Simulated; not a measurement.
# Sr: from a guess to a relaxed structure, part 2 of 2

The task: take a trial cell of Sr to zero force and stress.

DFT PBE, scalar-relativistic, plane waves, PAW.

**4. Changing settings: mp_grid.grid [3, 3, 1], ecutwfc left out**

input.yaml reads:

```yaml
crystal:
  lattice:
    - [6.7471475918, 0.0, 0.0]
    - [-3.3735737959, 5.8432012176, 0.0]
    - [0.0, 0.0, 16.7089665025]
  atoms:
    - { symbol: Sr, position: [0.0, 0.0, 0.1179807088] }
    - { symbol: Sr, position: [0.0, 0.0, 0.6179807088] }
    - { symbol: Sr, position: [0.0, 0.0, 0.3820192912] }
    - { symbol: Sr, position: [0.0, 0.0, 0.8820192912] }
    - { symbol: Sr, position: [0.3333333333, 0.6666666667, 5.27462e-05] }
    - { symbol: Sr, position: [0.6666666667, 0.3333333333, 0.5000527462] }
    - { symbol: Sr, position: [0.3333333333, 0.6666666667, 0.4999472538] }
    - { symbol: Sr, position: [0.6666666667, 0.3333333333, 0.9999472538] }
kpoints:
  mp_grid: { grid: [3, 3, 1] }
hamiltonian:
  xc: pbe
scf:
  occupations: { method: gaussian, width: 0.1 }
output:
  forces: true
  eigenvalues: true
  stress: true
```

Run with:

```
$ dft run input.yaml --threads 1 --pin off --max-ram 2560MiB --backend cpu --events-out ev --progress --plain --runs-dir out
```

Log (excerpt; [...] marks lines left out):

```text
Warning: RAYON_NUM_THREADS=1 ignored (pool sized by the plan → 1); use --threads N
[...]
Pseudopotentials: kind: paw
Pseudopotential: Sr, paw, valence charge 10, recommended cutoff 420 eV (normal), Sr.paw
Functional definition: PBE
[...]
Crystal: 8 atoms, lattice volume = 658.750 Å³
Basis set: ecut = 420 eV, 12811 PW (Γ), exchange–correlation on 96×96×240 points (8 copies of the dense FFT grid, shifted against one another)
Bands: 48, of which v1, the nominal top of the filled ones, is band 40 counted from 1 (39 counted from 0)
Symmetry: 24 space group operations
Space group: P63/mmc (ITA 194), of the structure as read, at distance tolerance 8.7e-5 Å
k-points: 3 of 9
[...]
SCF iter   1: F=—  HF=-28350.223476 eV  |F-HF|=—  |Δ(HF+E_count)|=         —  Δρ=2.39e-3  dr2=1.17e-1  ethr=1.77e-3  ⟨swp⟩=19.0  Hψ=952  notcnv=0
[...]
SCF iter   8: F=-28350.210482 eV  HF=-28350.210482 eV  |F-HF|=6.48e-8  |Δ(HF+E_count)|=   9.14e-7  Δρ=2.64e-6  dr2=8.41e-8  ethr=1.25e-10  ⟨swp⟩=9.0  Hψ=829  notcnv=0
[...]
SCF converged after 8 iterations
Free energy (F): -28350.210482 eV
[...]
E sigma→0 (E₀):  -28350.178611 eV
Entropy (-TS):   -0.063741 eV (-7.968 meV/atom)
Fermi energy:    2.659008 eV
[...]
--- Forces (eV/Å), atoms counted from 1 ---
  atom   1  Sr    -0.00000000    -0.00000000    -0.05816278
  atom   2  Sr    -0.00000000     0.00000000    -0.05816278
  atom   3  Sr    -0.00000000    -0.00000000     0.05816278
  atom   4  Sr    -0.00000000     0.00000000     0.05816278
  atom   5  Sr    -0.00000000     0.00000000    -0.00034104
  atom   6  Sr    -0.00000000    -0.00000000    -0.00034104
  atom   7  Sr    -0.00000000     0.00000000     0.00034104
  atom   8  Sr    -0.00000000    -0.00000000     0.00034104
[...]
--- Stress (GPa, compression-positive) ---
       -0.130962       0.000000       0.000000
        0.000000      -0.130962       0.000000
        0.000000       0.000000       0.224618
  P = ⅓ Tr σ = -0.0124 GPa (-0.124 kbar)
--- Band table (eV) ---
[...]
```

Wall time 5.9 s (1 thread of Arm Neoverse V2, shared host); peak memory 0.64 GiB.

| run | ending | energy change | pressure (GPa) | gap (eV) | force (eV/Å) | cycles | time |
| --- | --- | --- | --- | --- | --- | --- | --- |
| step 3 | converged | 0 | 0.0 | 0.00 | 0.00 | - | 13 min |
| variant | converged | +26.9 meV/atom | 0.0 | 0.00 | 0.06 | 8 | 5.9 s |

Changing the k-point mesh moves the energy by +26.9 meV/atom, and the largest force goes from 0.00 to 0.06 eV/Å. The energy is not variational in the mesh, so the sign tells nothing. The variant is not converged in its settings.

**5. Relaxing again on a mesh for the new cell**

input.yaml reads:

```yaml
crystal:
  lattice:
    - [6.7471475918, 0.0, 0.0]
    - [-3.3735737959, 5.8432012176, 0.0]
    - [0.0, 0.0, 16.7089665025]
  atoms:
    - { symbol: Sr, position: [0.0, 0.0, 0.1179807088] }
    - { symbol: Sr, position: [0.0, 0.0, 0.6179807088] }
    - { symbol: Sr, position: [0.0, 0.0, 0.3820192912] }
    - { symbol: Sr, position: [0.0, 0.0, 0.8820192912] }
    - { symbol: Sr, position: [0.3333333333, 0.6666666667, 5.27462e-05] }
    - { symbol: Sr, position: [0.6666666667, 0.3333333333, 0.5000527462] }
    - { symbol: Sr, position: [0.3333333333, 0.6666666667, 0.4999472538] }
    - { symbol: Sr, position: [0.6666666667, 0.3333333333, 0.9999472538] }
basis:
  ecutwfc: 420
kpoints:
  mp_grid: { grid: [6, 6, 4] }
hamiltonian:
  xc: pbe
scf:
  occupations: { method: gaussian, width: 0.1 }
output:
  forces: true
  stress: true
  eigenvalues: true
  write_density: true
  write_potential: true
  elf: true
  volumetric_format: npy
relax:
  adjacent_minimum: "off"
  f_tol: 0.01
  max_steps: 80
  cell: { stress_tol: 0.05 }
```

Run with:

```
$ dft run input.yaml --threads 1 --pin off --max-ram 2560MiB --backend cpu --events-out ev --progress --plain --runs-dir out
```

Log (excerpt; [...] marks lines left out):

```text
Warning: RAYON_NUM_THREADS=1 ignored (pool sized by the plan → 1); use --threads N
[...]
[... 3 set-up lines as earlier in the session ...]
[...]
Crystal: 8 atoms, lattice volume = 658.750 Å³
Basis set: ecut = 420 eV, 12811 PW (Γ), exchange–correlation on 96×96×240 points (8 copies of the dense FFT grid, shifted against one another)
Bands: 48, of which v1, the nominal top of the filled ones, is band 40 counted from 1 (39 counted from 0)
[... 2 set-up lines as earlier in the session ...]
k-points: 21 of 144
[...]
SCF iter   1: F=—  HF=-28350.419396 eV  |F-HF|=—  |Δ(HF+E_count)|=         —  Δρ=1.22e-3  dr2=1.88e-2  ethr=1.77e-3  ⟨swp⟩=16.3  Hψ=5996  notcnv=0
[...]
  P = ⅓ Tr σ = 0.0048 GPa (0.048 kbar)
--- Band table (eV; the first three rows and the last of 21) ---
[...]
--- Relaxed structure (1 steps of the walk, 1 accepted, 1 SCFs on fresh bases) ---
  F+E_penalty+E_count = -28350.42490589 eV   max|allowed force component| = 2.197e-4 eV/Å   (the final SCF, on the basis selected at the relaxed cell)
  cell:  # Å, volume = 658.7500 Å³
    - [6.747147591810509, 0.0, 0.0]
    - [-3.3735737959052545, 5.843201217590899, 0.0]
    - [0.0, 0.0, 16.7089665025]
  atoms:
    - { symbol: Sr, position: [0.0, 0.0, 0.1179807088] }
    - { symbol: Sr, position: [0.0, 0.0, 0.6179807088] }
    - { symbol: Sr, position: [0.0, 0.0, 0.3820192912] }
    - { symbol: Sr, position: [0.0, 0.0, 0.8820192912] }
    - { symbol: Sr, position: [0.3333333333333333, 0.6666666666666667, 5.274619999999999e-5] }
    - { symbol: Sr, position: [0.6666666666666667, 0.33333333333333337, 0.5000527462] }
    - { symbol: Sr, position: [0.3333333333333333, 0.6666666666666667, 0.4999472538] }
    - { symbol: Sr, position: [0.6666666666666667, 0.33333333333333337, 0.9999472537999999] }
```

Run time: 80 s. Hardware: 1 thread of Arm Neoverse V2, shared host; peak memory 0.93 GiB.

The steps of the relaxation:

| step | E - E(step 1) (eV/cell) | largest force component (eV/Å) | pressure (GPa) | volume (Å³) |
| --- | --- | --- | --- | --- |
| 1 | 0.0000 | 0.0002 | 0.00 | 658.75 |
| 2 | 0.0000 | 0.0002 | 0.00 | 658.75 |

Step 1 is the start. Step 2 repeats the geometry before it on a plane-wave basis chosen anew for that cell, so its energy need not be comparable with the rows above.

|  | before | after | change |
| --- | --- | --- | --- |
| a (Å) | 6.747 | 6.747 | 0.0 % |
| b (Å) | 6.747 | 6.747 | 0.0 % |
| c (Å) | 16.709 | 16.709 | 0.0 % |
| volume (Å³/atom) | 82.34 | 82.34 | 0.0 % |
| shortest distance (Å) | 3.895 | 3.895 | 0.0 % |
| space group (0.01 Å) | P6/mmm | P6/mmm | same |

The run keeps the 24 symmetry operations of the start, so it could not have lowered the symmetry.

Density in a lattice plane of the grid's cell (edges 6.75 and 16.71 Å, at 0.000 of the third edge), which holds Sr.

Values in e/Å³, 12 rows by 6 columns:
```
2.45 0.17 0.04 0.03 0.04 0.17
1.28 0.09 0.01 0.01 0.01 0.09
0.04 0.02 0.01 0.00 0.01 0.02
1.28 0.09 0.01 0.01 0.01 0.09
2.45 0.17 0.04 0.03 0.04 0.17
0.06 0.05 0.05 0.06 0.05 0.05
2.45 0.17 0.04 0.03 0.04 0.17
1.28 0.09 0.01 0.01 0.01 0.09
0.04 0.02 0.01 0.00 0.01 0.02
1.28 0.09 0.01 0.01 0.01 0.09
2.45 0.17 0.04 0.03 0.04 0.17
0.06 0.05 0.05 0.06 0.05 0.05
```
Columns run along the first of these edges and rows up along the second, over one cell in 6 and 12 even steps from the bottom left corner. Atoms in the plane (fractional): Sr at (0.00, 0.12), Sr at (0.00, 0.62), Sr at (0.00, 0.38), Sr at (0.00, 0.88).

ELF in the same plane.

Ten even steps from ' ' (0.04) to '@' (0.85):
```
==..::##++--++##::..
--@@..==**==**==..@@
%%@@  ::--::--::  @@
..  ..::..  ..::..  
####++::      ::++##
..  ..::..  ..::..  
%%@@  ::--::--::  @@
--@@..==**==**==..@@
==..::##++--++##::..
::--**##==::==##**--
==..::##++--++##::..
--@@..==**==**==..@@
%%@@  ::--::--::  @@
..  ..::..  ..::..  
####++::      ::++##
..  ..::..  ..::..  
%%@@  ::--::--::  @@
--@@..==**==**==..@@
==..::##++--++##::..
::--**##==::==##**--
```
Columns run along the first of these edges and rows up along the second, over one cell in 10 and 20 even steps from the bottom left corner. Atoms in the plane (fractional): Sr at (0.00, 0.12), Sr at (0.00, 0.62), Sr at (0.00, 0.38), Sr at (0.00, 0.88).

Both are smooth fields of the valence electrons: close to the nuclei they are not physical.

Maxima of ELF outside the ion cores: 0.63 between the atoms, 2.3 Å from Sr.

**6. Outcome**

The summary covers parts 1 to 2. Changes of volume or cell count from the first structure of part 1.

| quantity | value |
| --- | --- |
| symmetry at the end (tolerance 0.05 Å) | space group P6/mmm (No. 191) |
| conventional cell | a = 6.747 Å, b = 6.747 Å, c = 8.354 Å, α = 90.00°, β = 90.00°, γ = 120.00° |
| volume | 82.34 Å³/atom |
| energy over the standard state | +0.42 eV/atom |
| gap on the mesh | none (metal) |

In words: The symmetry goes from space group P6_3/mmc (No. 194) to space group P6/mmm (No. 191) (read at 0.05 Å; 0.001 Å gives P6_3/mmc (No. 194)), and the volume per atom shrinks by 9.8 % from the first guess. It lies above the element's standard state, so it is metastable at best. No finished test with a distortion of lower symmetry is shown, so the end may be a saddle point.
